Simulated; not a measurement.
# CoBi: a trial structure relaxed

Aim: relax CoBi from this start, caesium chloride type (Pm-3m, No. 221), and see where it ends.

Method: DFT r2SCAN, scalar-relativistic, plane waves, PAW.

## (1) The structure to begin with

Symmetry: Pm-3m, No. 221, cubic system. The conventional cell has a = 3.473 Å, b = 3.473 Å, c = 3.473 Å, α = 90.00°, β = 90.00°, γ = 90.00°. Around Co (site symmetry m-3m) lie 8 Bi at 3.01 Å. Bi (site symmetry m-3m) has 8 Co at 3.01 Å as nearest neighbours.

Structure file:

```cif
data_structure
_symmetry_space_group_name_H-M 'P 1'
_symmetry_Int_Tables_number 1
_cell_length_a 3.4729
_cell_length_b 3.4729
_cell_length_c 3.4729
_cell_angle_alpha 90.000
_cell_angle_beta 90.000
_cell_angle_gamma 90.000
_cell_volume 41.89
loop_
_atom_site_label
_atom_site_type_symbol
_atom_site_fract_x
_atom_site_fract_y
_atom_site_fract_z
_atom_site_occupancy
Co1 Co 0.00000 0.00000 0.00000 1
Bi1 Bi 0.50000 0.50000 0.50000 1
```

## (2) Probe: one point at the start

input.yaml reads:

```yaml
crystal:
  lattice:
    - [3.472922079, 0.0, 0.0]
    - [0.0, 3.472922079, 0.0]
    - [0.0, 0.0, 3.472922079]
  atoms:
    - { symbol: Co, position: [0.0, 0.0, 0.0], spin: 3.0 }
    - { symbol: Bi, position: [0.5, 0.5, 0.5] }
basis:
  ecutwfc: 500
kpoints:
  mp_grid: { grid: [6, 6, 6] }
hamiltonian:
  xc: r2scan
scf:
  occupations: { method: gaussian, width: 0.1 }
  lower_state_search: "off"
output:
  forces: true
  stress: true
  eigenvalues: true
  populations: true
magnetization:
  spin_polarized: true
```

Launch:

```console
$ dft run input.yaml --threads 1 --pin off --max-ram 2560MiB --backend cpu --events-out ev --progress --plain --runs-dir out
```

Log, shortened:

```text
[...]
this state was not tested for a lower state beside it, because the mixer in use, unlike msr1, does not test its closes by its own steps (another_mixer; see scf.mixing.algorithm and scf.lower_state_search)
SCF converged after 25 iterations
Magnetization: 1.6322 μB (16.8161 up, 15.1839 down)
Absolute magnetization: 1.8385 μB (∫|ρ↑−ρ↓|, with the PAW one-centre terms)
Spin contamination: 0.1000 ħ² per cell (⟨S²⟩ above its minimum at these occupations)
Per-site moments (μB) at R_I (Å): [(1.726720565699658, 1.2406509826333703), (-0.022980224279750962, 1.2406509826333703)]
Free energy (F): -17541.137679 eV
[...]
E sigma→0 (E₀):  -17541.131378 eV
Entropy (-TS):   -0.012602 eV (-6.301 meV/atom)
Fermi energy:    13.760246 eV
[...]
--- Forces (eV/Å), atoms counted from 1 ---
  atom   1  Co    -0.00000000    -0.00000000     0.00000000
  atom   2  Bi     0.00000000    -0.00000000    -0.00000000
[...]
--- Stress (GPa, compression-positive) ---
       -3.257487       0.000000       0.000000
        0.000000      -3.257487       0.000000
       -0.000000       0.000000      -3.257487
  P = ⅓ Tr σ = -3.2575 GPa (-32.575 kbar)
--- Band table (eV; the first three rows and the last of 40) ---
  k-point 0 ↑: bands = ["-85.8466", "-47.7190", "-47.7190", "-47.7190", "-10.0445", "-10.0445", "-9.8630", "-9.8630", "-9.8630", "-0.0885", "10.1852", "10.1852", "11.7831", "11.7831", "11.7831", "14.5681", "14.5681", "14.5681", "15.8839", "20.6252", "20.6252", "28.0610"]
[...]
--- Löwdin populations: 2 sites ---
  site symbol       q [e]    m [muB]
     0     Co     16.4818     1.7198
     1     Bi     15.2862    -0.0352
  spilling = 0.007250 (of n_electrons = 32.000000)
```

It took 12 s on 1 thread of Intel Xeon Platinum 8488C (Sapphire Rapids), shared host; peak memory 0.45 GiB.

By site:

| atom | moment in the atom's sphere (μB) | Löwdin electrons |
| --- | --- | --- |
| Co1 | 1.73 | 16.48 |
| Bi2 | -0.02 | 15.29 |

The Löwdin counts miss 0.23 of the 32 electrons, which the atomic orbitals do not span, so they are no charges.

From the probe: pressure -3.3 GPa, largest force 0.00 eV/Å, gap on this mesh none (metal). By this gap the next run takes a mesh of 16×16×16.

## (3) Relaxing cell and atoms

input.yaml reads:

```yaml
crystal:
  lattice:
    - [3.472922079, 0.0, 0.0]
    - [0.0, 3.472922079, 0.0]
    - [0.0, 0.0, 3.472922079]
  atoms:
    - { symbol: Co, position: [0.0, 0.0, 0.0], spin: 1.9 }
    - { symbol: Bi, position: [0.5, 0.5, 0.5] }
basis:
  ecutwfc: 500
kpoints:
  mp_grid: { grid: [16, 16, 16] }
hamiltonian:
  xc: r2scan
scf:
  occupations: { method: gaussian, width: 0.1 }
output:
  forces: true
  stress: true
  eigenvalues: true
  populations: true
magnetization:
  spin_polarized: true
relax:
  adjacent_minimum: "off"
  f_tol: 0.01
  max_steps: 80
  cell: { stress_tol: 0.05 }
```

Launch:

```console
$ dft run input.yaml --threads 1 --pin off --max-ram 2560MiB --backend cpu --events-out ev --progress --plain --runs-dir out
```

Log:

```text
Warning: RAYON_NUM_THREADS=1 ignored (pool sized by the plan → 1); use --threads N
Engine: dft, x86_64-unknown-linux-gnu
Pseudopotentials: kind: paw
Pseudopotential: Co, paw, valence charge 17, recommended cutoff 500 eV (meta_gga), Co.paw
Pseudopotential: Bi, paw, valence charge 15, recommended cutoff 500 eV (meta_gga), Bi.paw
Functional definition: r2SCAN
  parameter k0 = 0.174
  parameter k1 = 0.065
  parameter a1 = 4.9479
  exchange = r2scan_x(k0 = k0, k1 = k1, a1 = a1)
  correlation = r2scan_c
Crystal: 2 atoms, lattice volume = 41.888 Å³
Basis set: ecut = 500 eV, 1045 PW (Γ), exchange–correlation on 108×108×108 points (64 copies of the dense FFT grid, shifted against one another)
Bands: 21, of which v1, the nominal top of the filled ones, is band 16 counted from 1 (15 counted from 0)
Symmetry: 48 space group operations
Space group: Pm-3m (ITA 221), of the structure as read, at distance tolerance 3.5e-5 Å
Magnetic group: BNS 221.92 (UNI 1594), of the structure as read, at distance tolerance 3.5e-5 Å
k-points: 165 of 4096
Non-local potential: Co, projectors of the file, l = 0: 3, l = 1: 2, l = 2: 3, l = 3: 1
Non-local potential: Bi, projectors of the file, l = 0: 2, l = 1: 2, l = 2: 2, l = 3: 2
PAW form: soft (Blöchl's): semilocal exchange-correlation on the pseudo side does not see the compensation charge
PAW frozen core: Co, regenerated for the run's functional (the file was generated under x = pbe(κ = 0.804, μ = 0.2195149727645171), c = pbe(β = 0.06672455060314922))
PAW frozen core: Bi, regenerated for the run's functional (the file was generated under x = pbe(κ = 0.804, μ = 0.2195149727645171), c = pbe(β = 0.06672455060314922))
PAW one-centre angular grid: Co, 590 points (default); XC on 160 Gauss nodes
PAW one-centre angular grid: Bi, 590 points (default); XC on 160 Gauss nodes
Initial density: superposition of atomic densities (chi_scale 0.1, normalization cell)
Starting moments: Σ|m| = 1.9 μB on 1 of 2 sites
Initial wavefunctions: pseudopotential atomic-orbital guess
Functional: x = r2scan, c = r2scan; τ floored in thin density (d = 2e-4 eV/Å³)
SCF iter   1: F=—  HF=-17539.593041 eV  |F-HF|=—  |Δ(HF+E_count)|=         —  Δρ=3.67e-2 (↑3.67e-2 ↓1.79e-2)  dr2=1.07e0  dr2_τ=5.06e-3  dr2_m=7.47e-2  M=1.703 μB ∫|m|=2.000 μB  β_m=1.00  ethr=3.10e-3  ⟨swp⟩=5.0  Hψ=27145  notcnv=0
Mixer restart at iter 1: flushing history
preconditioner: auto → Kerker (q_TF=auto, 2.609 Å⁻¹)  [metal: Δε(μ)=0.006 eV  Ē_g=15.853 eV  σ=0.100 eV  W_gap=0.03  n_scr=18 (ndim 8)  ℏωp=28.1 eV  f_vac=0.000  D(μ)=2.29/eV (n_scr^D=26)]
spin=Collinear: Kerker preconditioning applied to the charge; magnetization (m = ρ↑ − ρ↓) channel mixes plain (no charge-response kernel on spin).
SCF iter   2: F=—  HF=-17540.387284 eV  |F-HF|=—  |Δ(HF+E_count)|=   7.94e-1  Δρ=1.75e-2 (↑1.26e-2 ↓1.75e-2)  dr2=4.88e-1  dr2_τ=3.33e-3  dr2_m=5.06e-3  M=1.606 μB ∫|m|=2.018 μB  β_m=1.00  ethr=3.10e-3  ⟨swp⟩=2.1  Hψ=11743  notcnv=0  defer=142  κ⁻¹=1.0e0(r=1)
SCF iter   3: F=—  HF=-17540.962771 eV  |F-HF|=—  |Δ(HF+E_count)|=   5.75e-1  Δρ=1.31e-2 (↑8.57e-3 ↓1.31e-2)  dr2=2.56e-1  dr2_τ=8.31e-4  dr2_m=6.97e-3  M=1.480 μB ∫|m|=1.974 μB  β_m=1.00  ethr=1.53e-3  ⟨swp⟩=2.3  Hψ=10042  notcnv=0  defer=144  κ⁻¹=5.6e-2(r=2)
SCF iter   4: F=—  HF=-17541.045141 eV  |F-HF|=—  |Δ(HF+E_count)|=         —  Δρ=9.10e-3 (↑9.10e-3 ↓5.76e-3)  dr2=5.05e-2  dr2_τ=9.07e-4  dr2_m=4.03e-3  M=1.343 μB ∫|m|=1.778 μB  β_m=1.00  ethr=8.01e-4  ⟨swp⟩=3.1  Hψ=16102  notcnv=0  defer=223
Mixer restart at iter 4: flushing history
SCF iter   5: F=—  HF=-17541.080212 eV  |F-HF|=—  |Δ(HF+E_count)|=   3.51e-2  Δρ=5.98e-3 (↑5.98e-3 ↓5.08e-3)  dr2=2.69e-2  dr2_τ=6.68e-4  dr2_m=2.55e-4  M=1.359 μB ∫|m|=1.755 μB  β_m=1.00  ethr=1.58e-4  ⟨swp⟩=2.4  Hψ=12423  notcnv=0  defer=224  κ⁻¹=1.0e0(r=1)
SCF iter   6: F=—  HF=-17541.134591 eV  |F-HF|=—  |Δ(HF+E_count)|=   5.44e-2  Δρ=5.71e-3 (↑2.56e-3 ↓5.71e-3)  dr2=1.17e-2  dr2_τ=2.62e-4  dr2_m=1.22e-3  M=1.395 μB ∫|m|=1.760 μB  β_m=1.00  ethr=8.42e-5  ⟨swp⟩=2.0  Hψ=13556  notcnv=0  defer=234  κ⁻¹=2.8e-2(r=2)
SCF iter   7: F=—  HF=-17541.141157 eV  |F-HF|=—  |Δ(HF+E_count)|=   6.57e-3  Δρ=4.49e-3 (↑2.81e-3 ↓4.49e-3)  dr2=9.30e-3  dr2_τ=2.55e-4  dr2_m=3.48e-4  M=1.398 μB ∫|m|=1.769 μB  β_m=1.00  ethr=3.65e-5  ⟨swp⟩=1.0  Hψ=6930  notcnv=0  defer=234  κ⁻¹=1.0e-2(r=3)
SCF iter   8: F=—  HF=-17541.162789 eV  |F-HF|=—  |Δ(HF+E_count)|=   2.16e-2  Δρ=2.87e-3 (↑1.07e-3 ↓2.87e-3)  dr2=3.58e-3  dr2_τ=2.62e-5  dr2_m=3.77e-4  M=1.425 μB ∫|m|=1.784 μB  β_m=1.00  ethr=2.91e-5  ⟨swp⟩=2.0  Hψ=13256  notcnv=0  defer=234  κ⁻¹=3.6e-3(r=4)
SCF iter   9: F=—  HF=-17541.168749 eV  |F-HF|=—  |Δ(HF+E_count)|=   5.96e-3  Δρ=1.12e-3 (↑7.74e-4 ↓1.12e-3)  dr2=3.57e-4  dr2_τ=5.32e-6  dr2_m=1.45e-5  M=1.442 μB ∫|m|=1.793 μB  β_m=1.00  ethr=1.12e-5  ⟨swp⟩=2.1  Hψ=9763  notcnv=0  defer=234  κ⁻¹=3.5e-4(r=5)
SCF iter  10: F=—  HF=-17541.171456 eV  |F-HF|=—  |Δ(HF+E_count)|=   2.71e-3  Δρ=6.35e-4 (↑6.00e-4 ↓6.35e-4)  dr2=1.47e-4  dr2_τ=2.50e-6  dr2_m=2.59e-5  M=1.460 μB ∫|m|=1.794 μB  β_m=1.00  ethr=1.11e-6  ⟨swp⟩=2.0  Hψ=14005  notcnv=0  defer=230  κ⁻¹=6.0e-5(r=6)
SCF iter  11: F=—  HF=-17541.172171 eV  |F-HF|=—  |Δ(HF+E_count)|=   7.14e-4  Δρ=2.60e-4 (↑2.60e-4 ↓1.93e-4)  dr2=3.20e-5  dr2_τ=7.95e-7  dr2_m=1.39e-6  M=1.471 μB ∫|m|=1.800 μB  β_m=1.00  ethr=4.59e-7  ⟨swp⟩=2.0  Hψ=12436  notcnv=0  defer=228  κ⁻¹=3.6e-5(r=7)
SCF iter  12: F=—  HF=-17541.172255 eV  |F-HF|=—  |Δ(HF+E_count)|=   8.48e-5  Δρ=2.82e-4 (↑1.87e-4 ↓2.82e-4)  dr2=4.16e-5  dr2_τ=6.04e-7  dr2_m=1.57e-6  M=1.476 μB ∫|m|=1.801 μB  β_m=1.00  ethr=1.00e-7  ⟨swp⟩=2.0  Hψ=10555  notcnv=0  defer=228  κ⁻¹=2.8e-5(r=8)
SCF iter  13: F=—  HF=-17541.172292 eV  |F-HF|=—  |Δ(HF+E_count)|=   3.63e-5  Δρ=1.26e-4 (↑5.40e-5 ↓1.26e-4)  dr2=6.56e-6  dr2_τ=5.49e-8  dr2_m=1.89e-6  M=1.481 μB ∫|m|=1.804 μB  β_m=1.00  ethr=1.00e-7  ⟨swp⟩=2.0  Hψ=12273  notcnv=0  defer=228  κ⁻¹=1.1e-5(r=8)
SCF iter  14: F=—  HF=-17541.172298 eV  |F-HF|=—  |Δ(HF+E_count)|=   6.09e-6  Δρ=4.02e-5 (↑3.19e-5 ↓4.02e-5)  dr2=8.73e-7  dr2_τ=2.65e-8  dr2_m=8.79e-8  M=1.480 μB ∫|m|=1.803 μB  β_m=1.00  ethr=2.05e-8  ⟨swp⟩=2.0  Hψ=9269  notcnv=0  defer=228  κ⁻¹=3.2e-5(r=8)
SCF iter  15: F=—  HF=-17541.172300 eV  |F-HF|=—  |Δ(HF+E_count)|=   2.30e-6  Δρ=2.13e-5 (↑2.05e-5 ↓2.13e-5)  dr2=2.63e-7  dr2_τ=1.61e-8  dr2_m=1.36e-8  M=1.479 μB ∫|m|=1.802 μB  β_m=1.00  ethr=2.73e-9  ⟨swp⟩=2.0  Hψ=12264  notcnv=0  defer=228  κ⁻¹=1.0e-5(r=8)
SCF iter  16: F=—  HF=-17541.172301 eV  |F-HF|=—  |Δ(HF+E_count)|=   1.07e-6  Δρ=1.05e-5 (↑9.76e-6 ↓1.05e-5)  dr2=6.23e-8  dr2_τ=2.51e-9  dr2_m=9.87e-10  M=1.479 μB ∫|m|=1.802 μB  β_m=1.00  ethr=8.21e-10  ⟨swp⟩=2.1  Hψ=12292  notcnv=0  defer=228  κ⁻¹=1.1e-5(r=8)
SCF iter  17: F=—  HF=-17541.172301 eV  |F-HF|=—  |Δ(HF+E_count)|=   5.21e-8  Δρ=5.55e-6 (↑3.98e-6 ↓5.55e-6)  dr2=1.88e-8  dr2_τ=4.13e-10  dr2_m=1.26e-9  M=1.479 μB ∫|m|=1.802 μB  β_m=1.00  ethr=1.95e-10  ⟨swp⟩=2.0  Hψ=12253  notcnv=0  defer=228  κ⁻¹=1.2e-5(r=8)
SCF iter  18: F=—  HF=-17541.172301 eV  |F-HF|=—  |Δ(HF+E_count)|=   8.48e-8  Δρ=4.76e-6 (↑1.80e-6 ↓4.76e-6)  dr2=7.73e-9  dr2_τ=9.87e-11  dr2_m=2.17e-9  M=1.479 μB ∫|m|=1.802 μB  β_m=1.00  ethr=5.87e-11  ⟨swp⟩=2.0  Hψ=12259  notcnv=0  defer=228  κ⁻¹=2.6e-5(r=8)
SCF iter  19: F=-17541.172301 eV  HF=-17541.172301 eV  |F-HF|=4.47e-9  |Δ(HF+E_count)|=   1.89e-8  Δρ=1.72e-6 (↑1.18e-6 ↓1.72e-6)  dr2=5.60e-10  dr2_τ=4.86e-11  dr2_m=4.45e-10  M=1.479 μB ∫|m|=1.802 μB  ethr=2.41e-11  ⟨swp⟩=5.6  Hψ=25780  notcnv=0
SCF 1 converged in 19 iterations: F = -17541.172301 eV  dr2 = 5.60e-10
relax step   1: F+E_penalty+E_count = -17541.17230111 eV  Δ(F+E_penalty+E_count) = +0.000e0 eV  max|allowed force component| = 2.906e-28 eV/Å  Δτ_max = 0.0000 Å  P = -4.995 GPa  Ω = 41.888 Å³  (19 SCF iters, dr2 threshold 1.00e-7 eV, accepted)
[... 24 lines left out ...]
relax step   2: F+E_penalty+E_count = -17541.25098859 eV  Δ(F+E_penalty+E_count) = -7.869e-2 eV  max|allowed force component| = 5.276e-30 eV/Å  Δτ_max = 0.0000 Å  P = +1.274 GPa  Ω = 37.457 Å³  energy of the carried Pulay correction = +3.116e-3 eV  (15 SCF iters, dr2 threshold 2.00e-7 eV, accepted)
[... 15 lines left out ...]
relax step   3: F+E_penalty+E_count = -17541.25191335 eV  Δ(F+E_penalty+E_count) = -9.248e-4 eV  max|allowed force component| = 1.446e-29 eV/Å  Δτ_max = 0.0000 Å  P = -0.638 GPa  Ω = 38.280 Å³  energy of the carried Pulay correction = +2.511e-3 eV  (11 SCF iters, dr2 threshold 2.00e-7 eV, accepted)
[... 14 lines left out ...]
relax step   4: F+E_penalty+E_count = -17541.25269207 eV  Δ(F+E_penalty+E_count) = -7.787e-4 eV  max|allowed force component| = 6.377e-30 eV/Å  Δτ_max = 0.0000 Å  P = -0.017 GPa  Ω = 38.001 Å³  energy of the carried Pulay correction = +2.715e-3 eV  (9 SCF iters, dr2 threshold 2.00e-7 eV, accepted)
[... 20 lines left out ...]
relax step   5: F+E_penalty+E_count = -17541.25067912 eV  Δ(F+E_penalty+E_count) = +2.013e-3 eV  max|allowed force component| = 6.771e-30 eV/Å  Δτ_max = 0.0000 Å  P = -0.079 GPa  Ω = 38.001 Å³  stress off target by 7.87e-2 GPa  SCF on the basis re-selected at this cell (its energy is not comparable with the rows above)  (15 SCF iters)
[... 13 lines left out ...]
relax step   6: F+E_penalty+E_count = -17541.25071114 eV  Δ(F+E_penalty+E_count) = -3.202e-5 eV  max|allowed force component| = 2.110e-29 eV/Å  Δτ_max = 0.0000 Å  P = -0.001 GPa  Ω = 37.967 Å³  energy of the carried Pulay correction = +2.356e-5 eV  (8 SCF iters, dr2 threshold 1.55e-8 eV, accepted)
[... 13 lines left out ...]
relax step   7: F+E_penalty+E_count = -17541.25068852 eV  Δ(F+E_penalty+E_count) = +2.262e-5 eV  max|allowed force component| = 1.026e-29 eV/Å  Δτ_max = 0.0000 Å  P = -0.002 GPa  Ω = 37.967 Å³  stress off target by 2.04e-3 GPa  SCF on the basis re-selected at this cell (its energy is not comparable with the rows above)  (10 SCF iters)
basis re-selected at this cell: Δ(F+E_penalty+E_count) = +2.262e-5 eV, ΔP = -0.001 GPa vs the last step (what re-selecting the basis moved, of the pressure what is left beyond the Pulay correction that the steps carried, after the strain that the cell walked since its last selection, with what the two solves' SCF thresholds leave and, on support functions, any second-order correction that the steps lacked; it is no measure of the basis error at this ecutwfc). This SCF's stress stands 2.04e-3 GPa from its target on what of the cell is left free (relax.cell.stress_tol is 5.00e-2 GPa) and its largest allowed force component is 1.03e-29 eV/Å (relax.f_tol is 1.00e-2 eV/Å): within both
SCF converged after 10 iterations
Stability not checked: this state was not tested for a lower state beside it, because the mixer in use, unlike msr1, does not test its closes by its own steps (another_mixer; see scf.mixing.algorithm and scf.lower_state_search)
Magnetization: 1.3362 μB (16.6681 up, 15.3319 down)
Absolute magnetization: 1.6887 μB (∫|ρ↑−ρ↓|, with the PAW one-centre terms)
Spin contamination: 0.1110 ħ² per cell (⟨S²⟩ above its minimum at these occupations)
Per-site moments (μB) at R_I (Å): [(1.4947078618319312, 1.2006719241936317), (-0.016376979832474794, 1.2006719241936317)]
Free energy (F): -17541.250689 eV
Harris-Foulkes:  -17541.250689 eV  (|F-HF|=3.64e-12)
Internal energy: -17541.245295 eV  (E = F + TS)
E sigma→0 (E₀):  -17541.247992 eV
Entropy (-TS):   -0.005393 eV (-2.697 meV/atom)
Fermi energy:    15.478331 eV
--- Per-component energies (eV) ---
  E_band       = -352.876038
  E_kinetic    = 754.328969
  E_local      = -4656.809883  (includes V_loc(G=0)·N_el)
  E_nonlocal   = 1031.214535
  E_hartree    = 1846.801027
  E_xc         = -296.060377
  E_vxc        = -382.987722  (∫ρ·V_xc dr)
  E_paw        = -12221.118359  (= ΣΔE_a)
  E_vpaw       = -817.509712  (= ΣTr[D̂ρ^β])
  E_aug_tail   = -0.000225  (compensation charges beyond the density's cutoff)
  E_vtau       = 25.286041  (kinetic-family band-sum trace: ∫τ·v_τ [+ j·A + Jᵃ·Aᵃ] dr)
  E_ewald      = -4000.181323
  E_core_change = 0.580341  (= ΣΔE_core)
  E_smearing   = -0.005393  (= −TS)
  E_closure    = 0.000000  (closes the sum)
  Σ components = -17541.250689   (vs F -17541.250689, Δ=0.00e0)
--- Forces (eV/Å), atoms counted from 1 ---
  atom   1  Co     0.00000000     0.00000000    -0.00000000
  atom   2  Bi    -0.00000000     0.00000000     0.00000000
  max |Σ_I F_I| component: 2.16e-29 eV/Å
--- Stress (GPa, compression-positive) ---
       -0.002043      -0.000000      -0.000000
       -0.000000      -0.002043      -0.000000
       -0.000000      -0.000000      -0.002043
  P = ⅓ Tr σ = -0.0020 GPa (-0.020 kbar)
--- Band table (eV; the first three rows and the last of 330) ---
  k-point 0 ↑: bands = ["-83.8684", "-45.7440", "-45.7440", "-45.7440", "-8.4624", "-8.4624", "-8.2070", "-8.2070", "-8.2070", "0.9940", "12.1438", "12.1438", "13.6220", "13.6220", "13.6220", "16.4848", "16.4848", "16.4848", "18.6569", "22.8709", "22.8709"]
  k-point 1 ↑: bands = ["-83.8684", "-45.7442", "-45.7440", "-45.7440", "-8.4618", "-8.4539", "-8.2097", "-8.2097", "-8.2067", "1.0451", "12.1246", "12.1463", "13.5784", "13.5784", "13.6210", "15.8250", "16.5932", "16.5932", "19.1255", "22.8957", "23.2171"]
  k-point 2 ↑: bands = ["-83.8684", "-45.7448", "-45.7440", "-45.7440", "-8.4603", "-8.4299", "-8.2175", "-8.2175", "-8.2058", "1.1969", "12.0232", "12.1535", "13.4664", "13.4664", "13.6181", "14.6885", "16.8987", "16.8987", "19.7531", "22.9707", "24.2361"]
  k-point 164 ↓: bands = ["-81.5116", "-43.4449", "-43.4449", "-43.4449", "-8.3658", "-8.3658", "-8.3658", "-8.0901", "-8.0901", "6.7960", "11.0935", "11.0935", "11.0935", "16.5406", "16.5406", "17.1644", "17.1644", "17.1644", "17.2049", "17.2049", "17.2049"]
--- Relaxed structure (5 steps of the walk, 5 accepted, 2 SCFs on fresh bases) ---
  F+E_penalty+E_count = -17541.25068852 eV   max|allowed force component| = 1.026e-29 eV/Å   (the final SCF, on the basis selected at the relaxed cell)
  cell:  # Å, volume = 37.9673 Å³
    - [3.3610097388684568, 1.889818757929975e-33, -2.5277830520082475e-34]
    - [1.1836444449879886e-33, 3.3610097388684568, -4.81482486096809e-35]
    - [5.175936725540696e-34, -1.6049416203226965e-35, 3.3610097388684568]
  atoms:
    - { symbol: Co, position: [-1.1091120967182662e-34, 4.20304823181825e-48, -9.242600805975045e-36] }
    - { symbol: Bi, position: [0.5, 0.5, 0.5] }
--- Löwdin populations: 2 sites ---
  site symbol       q [e]    m [muB]
     0     Co     16.5573     1.4460
     1     Bi     15.1816    -0.0232
  spilling = 0.008161 (of n_electrons = 32.000000)
```

Run time: 4.6 min. Hardware: 1 thread of Intel Xeon Platinum 8488C (Sapphire Rapids), shared host; peak memory 0.71 GiB.

The steps of the relaxation:

```
step  E - E(step 1) (eV/cell)  largest force component (eV/Å)  pressure (GPa)  volume (Å³)
   1                   0.0000                          0.0000           -4.99        41.89
   2                  -0.0787                          0.0000            1.27        37.46
   3                  -0.0796                          0.0000           -0.64        38.28
   4                  -0.0804                          0.0000           -0.02        38.00
   5                  -0.0784                          0.0000           -0.08        38.00
   6                  -0.0784                          0.0000            0.00        37.97
   7                  -0.0784                          0.0000            0.00        37.97
```

Step 1 is the start. Steps 5, 7 each repeat the geometry before them on a plane-wave basis chosen anew, so the energy can jump there without any move.

|  | before | after | change |
| --- | --- | --- | --- |
| a (Å) | 3.473 | 3.361 | -3.2 % |
| b (Å) | 3.473 | 3.361 | -3.2 % |
| c (Å) | 3.473 | 3.361 | -3.2 % |
| volume (Å³/atom) | 20.94 | 18.98 | -9.4 % |
| shortest distance (Å) | 3.008 | 2.911 | -3.2 % |
| space group (0.01 Å) | Pm-3m | Pm-3m | same |

Forces and stress were held to the start's 48 operations: a distortion of lower symmetry was not tested.

Per atom:

| atom | moment in the atom's sphere (μB) | Löwdin electrons |
| --- | --- | --- |
| Co1 | 1.49 | 16.56 |
| Bi2 | -0.02 | 15.18 |

The Löwdin counts miss 0.26 of the 32 electrons, which the atomic orbitals do not span, so they are no charges.

(Part 1 of 2 ends here.)
